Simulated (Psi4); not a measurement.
# BPH3F3 (SMILES [BH3-][P+](F)(F)F): TPSSh/6-31G(d) (spherical functions)

Aim: the vertical ionisation energy of BPH3F3 at TPSSh/6-31G* (spherical functions), from 2 runs. 

The calculation is run with Psi4 1.11.

2 further runs of the same task are left out: 2 set aside as unsound or not needed.

### 1 Starting point

BPH3F3: 8 atoms, total charge 0, spin state singlet. SMILES: `[BH3-][P+](F)(F)F`. Geometry: relaxed at PBE0-D4/def2-TZVP.

Bond lengths: B1–P2 1.835 Å, P2–F3 1.542 Å, P2–F4 1.542 Å, P2–F5 1.542 Å, B1–H6 1.207 Å, B1–H7 1.207 Å, B1–H8 1.207 Å. Some angles: B1–P2–F3 117.7°, B1–P2–F4 117.7°, B1–P2–F5 117.7°, F3–P2–F4 100.1°, F3–P2–F5 100.1°, F4–P2–F5 100.1°, P2–B1–H6 102.9°, P2–B1–H7 102.9°, P2–B1–H8 102.9°, H6–B1–H7 115.1°.

### 2 Energy and gradient at TPSSh/6-31G(d) (spherical functions)

Input file job.json:

```json
{
  "schema_name": "qcschema_input",
  "schema_version": 1,
  "molecule": {
    "schema_name": "qcschema_molecule",
    "schema_version": 2,
    "symbols": ["B", "P", "F", "F", "F", "H", "H", "H"],
    "geometry": [-0.15106471, 1.81060329, 0.95045665, 0.10440737, -1.25130105, -0.65701998, 0.56950676, -3.61086978, 0.98910155, -2.18437222, -2.15784047, -2.2169322, 2.22755246, -1.57438753, -2.62717285, -1.93275519, 1.50862506, 2.3432226, -0.50279943, 3.26421842, -0.77248225, 1.86954385, 2.01095206, 1.99082647],
    "molecular_charge": 0,
    "molecular_multiplicity": 1,
    "fix_symmetry": "c1",
    "fix_com": true,
    "fix_orientation": true
  },
  "driver": "gradient",
  "model": {
    "method": "tpssh",
    "basis": "6-31G*"
  },
  "keywords": {
    "reference": "rks",
    "puream": true,
    "e_convergence": 1e-09,
    "d_convergence": 1e-08,
    "scf_type": "pk",
    "dft_radial_points": 99,
    "dft_spherical_points": 590
  }
}
```

The run is started by

```
$ psi4 --qcschema job.json -n 1 --memory 2200MB
```

stdout:

```text
[...]
  Running in c1 symmetry.
[...]
  Nuclear repulsion =  269.858079866177320
[...]
  Multiplicity = 1
[...]
  Nalpha       = 25
  Nbeta        = 25
[...]
    Number of basis functions: 80
[...]
   @RKS iter   1:  -667.42076764181763   -2.82892e-02   7.37381e-03 DIIS/ADIIS
[...]
   @RKS iter  11:  -667.59779018926793   -3.41061e-13   1.28724e-09 DIIS
[...]
    Orbital Energies [Eh]
    ---------------------
    Doubly Occupied:
       1A    -77.149611     2A    -24.688952     3A    -24.688915
       4A    -24.688912     5A     -6.681316     6A     -6.648369
       7A     -4.833571     8A     -4.833571     9A     -4.825909
      10A     -1.297844    11A     -1.244597    12A     -1.244595
      13A     -0.696327    14A     -0.580210    15A     -0.575078
      16A     -0.575077    17A     -0.496281    18A     -0.496281
      19A     -0.488003    20A     -0.459199    21A     -0.459198
      22A     -0.441833    23A     -0.336473    24A     -0.326884
      25A     -0.326882
[...]
  @RKS Final Energy:  -667.59779018926793
   => Energetics <=
    Nuclear Repulsion Energy =            269.8580798661773201
    One-Electron Energy =               -1459.7344118238383999
    Two-Electron Energy =                 576.5040053781718825
    DFT Exchange-Correlation Energy =     -54.2254636097788350
    Empirical Dispersion Energy =           0.0000000000000000
    VV10 Nonlocal Energy =                  0.0000000000000000
    Total Energy =                       -667.5977901892679256
[...]
 Multipole Moments:
 ------------------------------------------------------------------------------------
     Multipole            Electronic (a.u.)      Nuclear  (a.u.)        Total (a.u.)
 ------------------------------------------------------------------------------------
 L = 1.  Multiply by 2.5417464519 to convert [e a0] to [Debye]
 Dipole X            :         -5.7020283            5.7589592            0.0569310
 Dipole Y            :         68.3383701          -69.0205838           -0.6822137
 Dipole Z            :         35.8782614          -36.2364811           -0.3582198
 Magnitude           :                                                    0.7726436
[...]
  -Total Gradient:
     Atom            X                  Y                   Z
    ------   -----------------  -----------------  -----------------
       1        0.000523946766    -0.006265817457    -0.003296066859
       2        0.001821745280    -0.021837695879    -0.011460483057
       3       -0.004337384650     0.021776383800    -0.015624842763
       4        0.021528486754     0.008115388428     0.014455346964
       5       -0.019876321874     0.002668095633     0.018307350619
       6       -0.000516053970    -0.001761823979    -0.000356078188
       7        0.000009639022    -0.001117019052    -0.001495137906
       8        0.000877191312    -0.001578176649    -0.000484011383
[...]
```

The result, in JSON:

```text
{
 "driver": "gradient",
 "model": {
  "method": "tpssh",
  "basis": "6-31G*"
 },
 "success": true,
 "return_result": [0.0005239467663198209, -0.006265817457082726, -0.0032960668585816436, 0.0018217452799223228, -0.0218376958791813, -0.01146048305702943, -0.004337384650397867, 0.021776383800326288, -0.015624842762505975, 0.0215284867535315, 0.008115388427720374, 0.014455346964286103, -0.01987632187439506, 0.0026680956329734364, 0.018307350618907314, -0.0005160539700245492, -0.001761823978779338, -0.000356078187572495, 9.639021917737245e-06, -0.0011170190518002276, -0.0014951379055795772, 0.0008771913118877928, -0.0015781766490514573, -0.0004840113830240772],
 "properties": {
  "calcinfo_nbasis": 80,
  "calcinfo_nmo": 80,
  "calcinfo_nalpha": 25,
  "calcinfo_nbeta": 25,
  "calcinfo_natom": 8,
  "nuclear_repulsion_energy": 269.8580798661773,
  "return_energy": -667.5977901892679,
  "return_gradient": [0.0005239467663198209, -0.006265817457082726, -0.0032960668585816436, 0.0018217452799223228, -0.0218376958791813, -0.01146048305702943, -0.004337384650397867, 0.021776383800326288, -0.015624842762505975, 0.0215284867535315, 0.008115388427720374, 0.014455346964286103, -0.01987632187439506, 0.0026680956329734364, 0.018307350618907314, -0.0005160539700245492, -0.001761823978779338, -0.000356078187572495, 9.639021917737245e-06, -0.0011170190518002276, -0.0014951379055795772, 0.0008771913118877928, -0.0015781766490514573, -0.0004840113830240772],
  "scf_one_electron_energy": -1459.7344118238384,
  "scf_two_electron_energy": 576.5040053781719,
  "scf_xc_energy": -54.225463609778835,
  "scf_dipole_moment": [0.056930971071514236, -0.682213727445145, -0.3582197705571204],
  "scf_total_energy": -667.5977901892679,
  "scf_total_gradient": [0.0005239467663198209, -0.006265817457082726, -0.0032960668585816436, 0.0018217452799223228, -0.0218376958791813, -0.01146048305702943, -0.004337384650397867, 0.021776383800326288, -0.015624842762505975, 0.0215284867535315, 0.008115388427720374, 0.014455346964286103, -0.01987632187439506, 0.0026680956329734364, 0.018307350618907314, -0.0005160539700245492, -0.001761823978779338, -0.000356078187572495, 9.639021917737245e-06, -0.0011170190518002276, -0.0014951379055795772, 0.0008771913118877928, -0.0015781766490514573, -0.0004840113830240772],
  "scf_iterations": 11
 }
}
```

Run time: 62 s. Hardware: 1 thread of Intel Xeon Platinum 8259CL at 2.50GHz (Skylake/Cascade Lake), shared host; peak memory 1.4 GiB.

### 3 The doublet cation at the same level

Input file calc.dat:

```
memory 2200 MB

molecule geom {
  1 2
  B     -0.079940     0.958130     0.502960
  P      0.055250    -0.662160    -0.347680
  F      0.301370    -1.910790     0.523410
  F     -1.155920    -1.141880    -1.173150
  F      1.178770    -0.833130    -1.390240
  H     -1.022770     0.798330     1.239980
  H     -0.266070     1.727350    -0.408780
  H      0.989320     1.064150     1.053500
  units angstrom
  symmetry c1
}

set {
  basis                6-31G*
  reference            uks
  puream               true
  e_convergence        1e-09
  d_convergence        1e-08
  scf_type             pk
  dft_radial_points    99
  dft_spherical_points 590
  maxiter              100
}

energy_value, wavefunction = gradient('tpssh', return_wfn=True)
```

The run is started by

```
$ psi4 -n 1 calc.dat calc.out
```

calc.out, shortened:

```text
[...]
  Running in c1 symmetry.
[...]
  Nuclear repulsion =  269.858079594122216
[...]
  Multiplicity = 2
[...]
  Nalpha       = 25
  Nbeta        = 24
[...]
    Number of basis functions: 80
[...]
   @UKS iter   1:  -667.03224080571374    3.60238e-01   5.77054e-03 ADIIS/DIIS
[...]
   @UKS iter  26:  -667.15058947892658   -3.02407e-11   8.41326e-09 DIIS
[...]
   @S^2 Observed:                7.537950242E-01
[...]
  @UKS Final Energy:  -667.15058947892658
   => Energetics <=
    Nuclear Repulsion Energy =            269.8580795941222163
    One-Electron Energy =               -1446.8634174940393677
    Two-Electron Energy =                 563.7038904641626686
    DFT Exchange-Correlation Energy =     -53.8491420431721295
    Empirical Dispersion Energy =           0.0000000000000000
    VV10 Nonlocal Energy =                  0.0000000000000000
    Total Energy =                       -667.1505894789265767
[...]
 Multipole Moments:
 ------------------------------------------------------------------------------------
     Multipole            Electronic (a.u.)      Nuclear  (a.u.)        Total (a.u.)
 ------------------------------------------------------------------------------------
 L = 1.  Multiply by 2.5417464519 to convert [e a0] to [Debye]
 Dipole X            :          0.3292155           -0.4372120           -0.1079965
 Dipole Y            :         -3.9461973            5.2400376            1.2938402
 Dipole Z            :         -2.0709509            2.7510784            0.6801274
 Magnitude           :                                                    1.4656941
[...]
  -Total Gradient:
     Atom            X                  Y                   Z
    ------   -----------------  -----------------  -----------------
       1        0.005030624219    -0.060386357883    -0.031547948928
       2       -0.004542971952     0.054518720115     0.028499118742
       3       -0.000267038646    -0.009781338845    -0.016697275080
       4        0.010814264344    -0.015667398956    -0.003840810257
       5       -0.006894915039    -0.017988864868    -0.002194435283
       6        0.007510499393     0.020265927726     0.002782728541
       7        0.000206263187     0.011346797651     0.018456804714
       8       -0.011827276500     0.017692074704     0.004585089406
[...]
```

It took 3.1 min on 1 thread of Intel Xeon Platinum 8259CL at 2.50GHz (Skylake/Cascade Lake), shared host; peak memory 1.3 GiB.

### 4 Outcome

Level: TPSSh/6-31G* (spherical functions).

| quantity | value |
| --- | --- |
| singlet BPH3F3: total energy | -667.59779 Eh |
| singlet BPH3F3: dipole moment | 1.96 D |
| singlet BPH3F3: HOMO energy | -8.89 eV |
| singlet BPH3F3: LUMO energy | 0.00 eV |
| singlet BPH3F3: HOMO–LUMO gap | 8.89 eV |
| singlet BPH3F3: largest force on an atom | 1.397 eV/Å |
| doublet cation: total energy | -667.15059 Eh |
| doublet cation: HOMO energy (highest over α and β) | -16.05 eV |
| doublet cation: LUMO energy (lowest over α and β) | -15.12 eV |
| doublet cation: ⟨S²⟩ | 0.754 |
| doublet cation: largest force on an atom | 3.513 eV/Å |
| vertical ionisation energy (to the doublet cation) | 12.169 eV |

In words: The vertical ionisation energy comes to 12.17 eV (1174 kJ/mol). The largest force (singlet BPH3F3) is 1.40 eV/Å: the shape isn't a stationary point for this species at this level. −ε(HOMO) before ionisation, 8.89 eV, is 3.27 eV below this ionisation energy.
